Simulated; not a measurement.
# SrCo2As2: the cost of one run

Method: DFT r²SCAN, scalar-relativistic, plane waves, PAW (the target; the first runs use scalar-relativistic PBE).

### 1 The structure to begin with

Symmetry: I4/mmm, No. 139, tetragonal system. Conventional cell: a = 3.982 Å, b = 3.982 Å, c = 11.449 Å, α = 90.00°, β = 90.00°, γ = 90.00°. Sr (site symmetry 4/mmm) is surrounded by 8 As at 3.29 Å and 8 Co at 3.49 Å. Co (site symmetry -4m2) is surrounded by 4 As at 2.30 Å. Around As (site symmetry 4mm) lie 4 Co at 2.30 Å and 4 Sr at 3.29 Å.

Structure file:

```
Sr Co As
1.0
    -1.99076    1.99076    5.72436
     1.99076   -1.99076    5.72436
     1.99076    1.99076   -5.72436
Sr Co As
1 2 2
Direct
  0.00000 0.00000 0.00000
  0.75000 0.25000 0.50000
  0.25000 0.75000 0.50000
  0.35135 0.35135 0.00000
  0.64865 0.64865 0.00000
```

Starting moments: Co 1.50 μB.

### 2 Relaxing cell and atoms (PBE, 8×8×8 mesh)

input.yaml

```yaml
crystal:
  lattice:
    - [-1.9907572976, 1.9907572976, 5.7243631815]
    - [1.9907572976, -1.9907572976, 5.7243631815]
    - [1.9907572976, 1.9907572976, -5.7243631815]
  atoms:
    - { symbol: Sr, position: [0.0, 0.0, 0.0] }
    - { symbol: Co, position: [0.75, 0.25, 0.5], spin: 1.5 }
    - { symbol: Co, position: [0.25, 0.75, 0.5], spin: 1.5 }
    - { symbol: As, position: [0.35135471, 0.35135471, 0.0] }
    - { symbol: As, position: [0.64864529, 0.64864529, 0.0] }
basis:
  ecutwfc: 420
  ecutrho_ratio: 4
kpoints:
  mp_grid: { grid: [8, 8, 8] }
hamiltonian:
  xc: pbe
scf:
  occupations: { method: gaussian, width: 0.05 }
output:
  forces: true
  stress: true
  eigenvalues: true
  populations: true
magnetization:
  spin_polarized: true
relax:
  f_tol: 0.03
  max_steps: 60
  cell: { stress_tol: 0.3 }
```

The run is started by

```
$ dft run input.yaml --threads 4 --pin off --max-ram 10240MiB --backend cpu --events-out ev --progress --plain --runs-dir out
```

Q: Estimate wall time and peak memory on 4 threads of Arm Neoverse V1, shared host.

About 47 s, with a peak of 0.71 GiB.
